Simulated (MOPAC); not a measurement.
# PM3 run of C4H14OSi2 (SMILES C[SiH](C)O[SiH](C)C), part 2 of 2

MOPAC 23.2.5. The steps go on from the part before.

**3. The doublet cation: a structure relaxation at PM3**

File calc.mop:

```
DISP CHARGE=1 UHF GNORM=0.05 CYCLES=300 PM3 AUX(PRECISION=6) THREADS=1
C4H14OSi2

C     -0.256918 +1    -1.121936 +1     1.774052 +1
Si    -0.897216 +1     0.581657 +1     1.254224 +1
C     -2.548059 +1     0.392429 +1     0.349721 +1
O      0.203078 +1     1.443338 +1     0.324008 +1
Si     1.099987 +1     0.787644 +1    -0.934531 +1
C      2.598456 +1    -0.161490 +1    -0.276395 +1
C      0.081212 +1    -0.336051 +1    -2.066586 +1
H     -0.981026 +1    -1.638658 +1     2.409676 +1
H      0.680221 +1    -1.036811 +1     2.332210 +1
H     -0.065514 +1    -1.752891 +1     0.899661 +1
H     -1.143481 +1     1.392595 +1     2.504119 +1
H     -3.261989 +1    -0.181182 +1     0.947134 +1
H     -2.416153 +1    -0.125074 +1    -0.606273 +1
H     -2.995121 +1     1.368020 +1     0.139840 +1
H      1.610050 +1     1.946004 +1    -1.758278 +1
H      3.258037 +1     0.495310 +1     0.297542 +1
H      3.183278 +1    -0.591479 +1    -1.094135 +1
H      2.288469 +1    -0.979273 +1     0.382566 +1
H     -0.305977 +1    -1.200442 +1    -1.516849 +1
H      0.684093 +1    -0.709249 +1    -2.898825 +1
H     -0.775400 +1     0.199994 +1    -2.485978 +1
```

Launch:

```console
mopac calc.mop
```

calc.out:

```text
MOPAC v23.2.5
PM3 CALCULATION RESULTS

 *  PM3        - The PM3 Hamiltonian to be used
 *  UHF        - UNRESTRICTED HARTREE-FOCK CALCULATION
 *
 *
 *
 *                 CHARGE ON SYSTEM = +1
 *
 *
 *
 *  THREADS=1  - MULTI-THREADING NOT USED
 *  CYCLES=    - DO A MAXIMUM OF 300 STEPS
 *  GNORM      - EXIT WHEN GRADIENT NORM DROPS BELOW 0.050
 *  AUX        - OUTPUT AUXILIARY INFORMATION
 *  DISP       - PRINT DISPERSION AND HYDROGEN BOND ENERGIES
DISP CHARGE=1 UHF GNORM=0.05 CYCLES=300 PM3 AUX(PRECISION=6) THREADS=1
 C4H14OSi2

   ATOM   CHEMICAL          X               Y               Z
  NUMBER   SYMBOL      (ANGSTROMS)     (ANGSTROMS)     (ANGSTROMS)

     1       C         -0.25691800  *  -1.12193600  *   1.77405200  *
     2      Si         -0.89721600  *   0.58165700  *   1.25422400  *
     3       C         -2.54805900  *   0.39242900  *   0.34972100  *
     4       O          0.20307800  *   1.44333800  *   0.32400800  *
     5      Si          1.09998700  *   0.78764400  *  -0.93453100  *
     6       C          2.59845600  *  -0.16149000  *  -0.27639500  *
     7       C          0.08121200  *  -0.33605100  *  -2.06658600  *
     8       H         -0.98102600  *  -1.63865800  *   2.40967600  *
     9       H          0.68022100  *  -1.03681100  *   2.33221000  *
    10       H         -0.06551400  *  -1.75289100  *   0.89966100  *
    11       H         -1.14348100  *   1.39259500  *   2.50411900  *
    12       H         -3.26198900  *  -0.18118200  *   0.94713400  *
    13       H         -2.41615300  *  -0.12507400  *  -0.60627300  *
    14       H         -2.99512100  *   1.36802000  *   0.13984000  *
    15       H          1.61005000  *   1.94600400  *  -1.75827800  *
    16       H          3.25803700  *   0.49531000  *   0.29754200  *
    17       H          3.18327800  *  -0.59147900  *  -1.09413500  *
    18       H          2.28846900  *  -0.97927300  *   0.38256600  *
    19       H         -0.30597700  *  -1.20044200  *  -1.51684900  *
    20       H          0.68409300  *  -0.70924900  *  -2.89882500  *
    21       H         -0.77540000  *   0.19999400  *  -2.48597800  *

          CARTESIAN COORDINATES

    NO.       ATOM           X           Y           Z

     1         C         -0.2569     -1.1219      1.7741
     2        Si         -0.8972      0.5817      1.2542
     3         C         -2.5481      0.3924      0.3497
     4         O          0.2031      1.4433      0.3240
     5        Si          1.1000      0.7876     -0.9345
     6         C          2.5985     -0.1615     -0.2764
     7         C          0.0812     -0.3361     -2.0666
     8         H         -0.9810     -1.6387      2.4097
     9         H          0.6802     -1.0368      2.3322
    10         H         -0.0655     -1.7529      0.8997
    11         H         -1.1435      1.3926      2.5041
    12         H         -3.2620     -0.1812      0.9471
    13         H         -2.4162     -0.1251     -0.6063
    14         H         -2.9951      1.3680      0.1398
    15         H          1.6101      1.9460     -1.7583
    16         H          3.2580      0.4953      0.2975
    17         H          3.1833     -0.5915     -1.0941
    18         H          2.2885     -0.9793      0.3826
    19         H         -0.3060     -1.2004     -1.5168
    20         H          0.6841     -0.7092     -2.8988
    21         H         -0.7754      0.2000     -2.4860

           Empirical Formula: C4 H14 O Si2  =    21 atoms

      MOLECULAR POINT GROUP   :   C2

          UHF CALCULATION, NO. OF ALPHA ELECTRONS =   22
                           NO. OF BETA  ELECTRONS =   21

          Geometry optimization using EF

          DIAGONAL MATRIX USED AS START HESSIAN

 CYCLE:     1 TIME:   0.020 TIME LEFT:  2.00D  GRAD.:    47.939 HEAT:  54.42373
 CYCLE:     2 TIME:   0.016 TIME LEFT:  2.00D  GRAD.:    66.191 HEAT:  53.97368
 CYCLE:     3 TIME:   0.004 TIME LEFT:  2.00D  GRAD.:    75.308 HEAT:  53.96583
 CYCLE:     4 TIME:   0.008 TIME LEFT:  2.00D  GRAD.:    45.613 HEAT:  52.33181
 CYCLE:     5 TIME:   0.012 TIME LEFT:  2.00D  GRAD.:    27.004 HEAT:  51.65288
 CYCLE:     6 TIME:   0.012 TIME LEFT:  2.00D  GRAD.:    14.271 HEAT:  51.40139
 CYCLE:     7 TIME:   0.008 TIME LEFT:  2.00D  GRAD.:    17.629 HEAT:  51.29751
 CYCLE:     8 TIME:   0.004 TIME LEFT:  2.00D  GRAD.:    21.873 HEAT:  51.21621
 CYCLE:     9 TIME:   0.012 TIME LEFT:  2.00D  GRAD.:    14.281 HEAT:  51.09806
 CYCLE:    10 TIME:   0.008 TIME LEFT:  2.00D  GRAD.:    10.693 HEAT:  51.01027
[... 188 lines of further cycles ...]
 CYCLE:   199 TIME:   0.008 TIME LEFT:  2.00D  GRAD.:     0.080 HEAT:  41.22835
 CYCLE:   200 TIME:   0.004 TIME LEFT:  2.00D  GRAD.:     0.110 HEAT:  41.22834
 CYCLE:   201 TIME:   0.008 TIME LEFT:  2.00D  GRAD.:     0.141 HEAT:  41.22828
 CYCLE:   202 TIME:   0.004 TIME LEFT:  2.00D  GRAD.:     0.141 HEAT:  41.22819
 CYCLE:   203 TIME:   0.008 TIME LEFT:  2.00D  GRAD.:     0.094 HEAT:  41.22808
 CYCLE:   204 TIME:   0.008 TIME LEFT:  2.00D  GRAD.:     0.193 HEAT:  41.22807
 CYCLE:   205 TIME:   0.004 TIME LEFT:  2.00D  GRAD.:     0.502 HEAT:  41.22821
 CYCLE:   206 TIME:   0.008 TIME LEFT:  2.00D  GRAD.:     0.078 HEAT:  41.22778
 CYCLE:   207 TIME:   0.008 TIME LEFT:  2.00D  GRAD.:     0.052 HEAT:  41.22768
 CYCLE:   208 TIME:   0.004 TIME LEFT:  2.00D  GRAD.:     0.037 HEAT:  41.22766

     GRADIENT =  0.03670 IS LESS THAN CUTOFF =  0.05000

 -------------------------------------------------------------------------------
 DISP CHARGE=1 UHF GNORM=0.05 CYCLES=300 PM3 AUX(PRECISION=6) THREADS=1
 C4H14OSi2

     GEOMETRY OPTIMISED USING EIGENVECTOR FOLLOWING (EF).
     SCF FIELD WAS ACHIEVED

                              PM3 CALCULATION

          FINAL HEAT OF FORMATION =         41.22765 KCAL/MOL =     172.49651 KJ/MOL

          TOTAL ENERGY            =     -25927.73834 KCAL/MOL = ELECTRONIC ENERGY + CORE-CORE REPULSION
          ENERGY OF ATOMS         =      25968.96600 KCAL/MOL
                              SUM =         41.22765 KCAL/MOL
          DISPERSION ENERGY       =          0.00000 KCAL/MOL
                              SUM =         41.22765 KCAL/MOL = FINAL HEAT OF FORMATION

          TOTAL ENERGY            =      -1124.33315 EV
          ELECTRONIC ENERGY       =      -4969.51362 EV
          CORE-CORE REPULSION     =       3845.18048 EV
          COSMO AREA              =        186.26 SQUARE ANGSTROMS
          COSMO VOLUME            =        191.77 CUBIC ANGSTROMS

          GRADIENT NORM           =          0.03670          =       0.00801 PER ATOM
          IONIZATION POTENTIAL    =         13.777363 EV
          ALPHA SOMO LUMO (EV)    =        -13.959 -4.559
          BETA  SOMO LUMO (EV)    =        -13.777 -5.759
          NO. OF ALPHA ELECTRONS  =         22
          NO. OF BETA  ELECTRONS  =         21
          MOLECULAR WEIGHT        =        134.3250         POINT GROUP:  C1

          MOLECULAR DIMENSIONS (Angstroms)

            Atom       Atom       Distance
            H    17    H     8     7.46680
            H    14    H     9     4.73618
            H    19    H    11     4.51692

          SCF CALCULATIONS        =        236

          WALL-CLOCK TIME         =      1.633 SECONDS
          COMPUTATION TIME        =      1.630 SECONDS

   ATOM   CHEMICAL          X               Y               Z
  NUMBER   SYMBOL      (ANGSTROMS)     (ANGSTROMS)     (ANGSTROMS)

     1       C         -0.92865509  *  -0.89292737  *   2.62700476  *
     2      Si         -0.98296797  *   0.51151049  *   1.39761957  *
     3       C         -2.41922478  *   0.39906275  *   0.20678670  *
     4       O          0.47562602  *   0.39463128  *   0.52154680  *
     5      Si          1.17683264  *   0.36224691  *  -0.94409983  *
     6       C          2.99931725  *   0.19350929  *  -0.94836273  *
     7       C          0.17213338  *  -0.09352520  *  -2.40747229  *
     8       H         -1.79172408  *  -0.83799101  *   3.30203256  *
     9       H         -0.02844218  *  -0.85723960  *   3.24963589  *
    10       H         -0.95691656  *  -1.87343866  *   2.14152236  *
    11       H         -0.96503874  *   1.84294965  *   2.09060465  *
    12       H         -3.36940800  *   0.49340862  *   0.74741681  *
    13       H         -2.44720941  *  -0.55750897  *  -0.32619195  *
    14       H         -2.39953367  *   1.19419852  *  -0.54649230  *
    15       H          0.77718356  *   1.86134212  *  -0.47670917  *
    16       H          3.45774898  *   0.50844044  *  -0.00314941  *
    17       H          3.46288569  *   0.78707117  *  -1.74785337  *
    18       H          3.29245333  *  -0.85219674  *  -1.11881717  *
    19       H          0.34356532  *  -1.14197941  *  -2.68903514  *
    20       H          0.42723532  *   0.51386855  *  -3.28625101  *
    21       H         -0.90571773  *   0.02391336  *  -2.23236778  *

                             CARTESIAN COORDINATES

   1    C       -0.928655091    -0.892927367     2.627004758
   2   Si       -0.982967971     0.511510494     1.397619568
   3    C       -2.419224777     0.399062748     0.206786697
   4    O        0.475626016     0.394631279     0.521546795
   5   Si        1.176832636     0.362246906    -0.944099829
   6    C        2.999317248     0.193509292    -0.948362726
   7    C        0.172133376    -0.093525200    -2.407472287
   8    H       -1.791724076    -0.837991011     3.302032558
   9    H       -0.028442183    -0.857239602     3.249635888
  10    H       -0.956916562    -1.873438656     2.141522356
  11    H       -0.965038738     1.842949650     2.090604646
  12    H       -3.369407996     0.493408616     0.747416810
  13    H       -2.447209413    -0.557508968    -0.326191947
  14    H       -2.399533667     1.194198523    -0.546492299
  15    H        0.777183559     1.861342125    -0.476709170
  16    H        3.457748985     0.508440444    -0.003149410
  17    H        3.462885688     0.787071171    -1.747853370
  18    H        3.292453332    -0.852196736    -1.118817174
  19    H        0.343565316    -1.141979407    -2.689035136
  20    H        0.427235321     0.513868549    -3.286251013
  21    H       -0.905717729     0.023913359    -2.232367783

           Empirical Formula: C4 H14 O Si2  =    21 atoms

      MOLECULAR POINT GROUP   :   C1

          ALPHA EIGENVALUES
 -40.42075 -33.71083 -33.06101 -32.32746 -31.27381 -21.97258 -20.66198 -18.97832
 -18.15141 -18.01244 -17.44772 -17.33308 -17.21692 -17.07003 -16.87115 -16.52545
 -16.38741 -15.72868 -15.04043 -14.93899 -14.08418 -13.95867  -4.55856  -3.98786
  -3.10132  -2.63713  -2.40216  -1.98977  -1.64947  -1.23594   0.49714   0.54053
   0.56119   0.58858   0.66060   0.74990   1.22511   1.26459   1.38078   1.47473
   1.50553   1.53390

           BETA EIGENVALUES
 -40.15013 -33.67622 -33.03227 -32.29454 -31.25365 -21.35489 -19.35900 -18.78198
 -18.13054 -17.92605 -17.40024 -17.21000 -17.13334 -16.72114 -16.55825 -16.37700
 -16.11483 -15.66033 -14.90103 -14.02435 -13.77736  -5.75889  -4.06960  -3.44089
  -2.66449  -2.37688  -2.07828  -1.92262  -1.53701  -1.14569   0.50748   0.54855
   0.56954   0.60492   0.66746   0.76037   1.22558   1.26525   1.38255   1.48999
   1.52276   1.54593

              NET ATOMIC CHARGES AND DIPOLE CONTRIBUTIONS

  ATOM NO.   TYPE          CHARGE      No. of ELECS.   s-Pop       p-Pop
    1          C          -0.290702        4.2907     1.15851     3.13219
    2         Si           0.817822        3.1822     0.96966     2.21252
    3          C          -0.322545        4.3225     1.16560     3.15695
    4          O          -0.448159        6.4482     1.74190     4.70626
    5         Si           1.094558        2.9054     0.96110     1.94434
    6          C          -0.302394        4.3024     1.15725     3.14515
    7          C          -0.325720        4.3257     1.16276     3.16297
    8          H           0.079671        0.9203     0.92033
    9          H           0.069370        0.9306     0.93063
   10          H           0.059744        0.9403     0.94026
   11          H          -0.106076        1.1061     1.10608
   12          H           0.083729        0.9163     0.91627
   13          H           0.058920        0.9411     0.94108
   14          H           0.058727        0.9413     0.94127
   15          H          -0.039918        1.0399     1.03992
   16          H           0.083974        0.9160     0.91603
   17          H           0.086303        0.9137     0.91370
   18          H           0.085918        0.9141     0.91408
   19          H           0.087044        0.9130     0.91296
   20          H           0.088248        0.9118     0.91175
   21          H           0.081486        0.9185     0.91851
 DIPOLE           X         Y         Z       TOTAL
 POINT-CHG.     2.177     0.451    -2.475     3.327
 HYBRID        -0.065    -0.089    -0.136     0.175
 SUM            2.112     0.363    -2.611     3.378

          ATOMIC ORBITAL ELECTRON POPULATIONS

     Atom    s        px        py        pz
    1  C   1.15851   1.04552   1.03855   1.04813
    2 Si   0.96966   0.60128   0.86054   0.75070
    3  C   1.16560   1.07544   1.03215   1.04936
    4  O   1.74190   1.63977   1.52964   1.53685
    5 Si   0.96110   0.77745   0.53454   0.63234
    6  C   1.15725   1.03996   1.04795   1.05724
    7  C   1.16276   1.05493   1.05120   1.05683
    8  H   0.92033
    9  H   0.93063
   10  H   0.94026
   11  H   1.10608
   12  H   0.91627
   13  H   0.94108
   14  H   0.94127
   15  H   1.03992
   16  H   0.91603
   17  H   0.91370
   18  H   0.91408
   19  H   0.91296
   20  H   0.91175
   21  H   0.91851

                    (SZ)    =    0.500000
                    (S**2)  =    0.779973

          ATOMIC ORBITAL SPIN POPULATIONS

    Atom   Total    s     px     py     pz
         Atomic
    1  C  0.0347  0.005  0.003  0.014  0.013
    2 Si -0.0312 -0.007 -0.004 -0.014 -0.007
    3  C  0.0002 -0.000 -0.001  0.000  0.001
    4  O  0.4737  0.010  0.010  0.383  0.071
    5 Si -0.1105 -0.022 -0.014 -0.062 -0.013
    6  C  0.0244  0.004  0.014  0.004  0.002
    7  C  0.0155  0.003  0.003  0.004  0.005
    8  H -0.0003 -0.000
    9  H -0.0024 -0.002
   10  H -0.0023 -0.002
   11  H  0.0127  0.013
   12  H -0.0002 -0.000
   13  H -0.0003 -0.000
   14  H -0.0002 -0.000
   15  H  0.5916  0.592
   16  H -0.0021 -0.002
   17  H -0.0028 -0.003
   18  H  0.0016  0.002
   19  H  0.0012  0.001
   20  H -0.0020 -0.002
   21  H -0.0014 -0.001

 *                    *
 * JOB ENDED NORMALLY *
 *                    *

 TOTAL JOB TIME:             1.64 SECONDS

 == MOPAC DONE ==
```

Wall time 1.9 s (1 thread of Arm Neoverse N1, shared host).

The path in brief:

```csv
step,energy from the first frame kept (eV),largest force (eV/Å)
0,0.0000,1.2149
9,-0.1480,0.1745
18,-0.1627,0.0650
27,-0.2233,0.1417
36,-0.2701,0.1409
45,-0.3360,0.2157
54,-0.4059,0.1083
63,-0.5047,0.3296
72,-0.5359,0.0510
81,-0.5414,0.0421
90,-0.5502,0.0524
99,-0.5561,0.0190
108,-0.5575,0.0191
117,-0.5602,0.0739
126,-0.5665,0.0633
135,-0.5686,0.0121
144,-0.5691,0.0187
153,-0.5698,0.0350
162,-0.5713,0.0403
171,-0.5720,0.0236
180,-0.5722,0.0039
189,-0.5722,0.0058
198,-0.5722,0.0015
207,-0.5722,0.0007
```

After the run. Some bond lengths: C1–Si2 1.867 Å, Si2–C3 1.869 Å, Si2–O4 1.705 Å, O4–Si5 1.625 Å, Si5–C6 1.830 Å, Si5–C7 1.833 Å, C1–H8 1.097 Å, C1–H9 1.095 Å, C1–H10 1.094 Å, Si2–H11 1.501 Å, C3–H12 1.097 Å, C3–H13 1.095 Å, C3–H14 1.095 Å, Si5–H15 1.620 Å, C6–H16 1.097 Å, C6–H17 1.098 Å. Some angles: C1–Si2–C3 113.4°, C1–Si2–O4 105.2°, C3–Si2–O4 109.0°, Si2–O4–Si5 146.5°, O4–Si5–C6 115.7°, O4–Si5–C7 119.2°, C6–Si5–C7 121.4°, C1–Si2–H11 111.3°, C3–Si2–H11 110.9°, O4–Si2–H11 106.7°.

**4. Results**

What follows sums up all 2 parts.

Level: PM3.

| quantity | value |
| --- | --- |
| run 1, PM3: total energy at the end | -41.62236 Eh |
| run 1, PM3: dipole moment | 1.57 D |
| run 1, PM3: HOMO energy | -9.45 eV |
| run 1, PM3: LUMO energy | 1.14 eV |
| run 1, PM3: HOMO–LUMO gap | 10.60 eV |
| run 1, PM3: heat of formation | -149.5 kcal/mol |
| doublet cation: total energy at the end | -41.31848 Eh |
| doublet cation: HOMO energy (over α and β) | -13.78 eV |
| doublet cation: LUMO energy (over α and β) | -5.76 eV |
| doublet cation: heat of formation | 41.2 kcal/mol |
| doublet cation: ⟨S²⟩ | 0.780 |
| adiabatic ionisation energy (to the doublet cation, no zero-point term) | 8.269 eV |

What this shows: The adiabatic ionisation energy (to the doublet cation, no zero-point term) is 8.27 eV (191 kcal/mol). The optimisation (run 1, PM3) took 155 steps and changed the energy by -0.412 eV. The optimisation (doublet cation) took 207 steps and changed the energy by -0.572 eV.
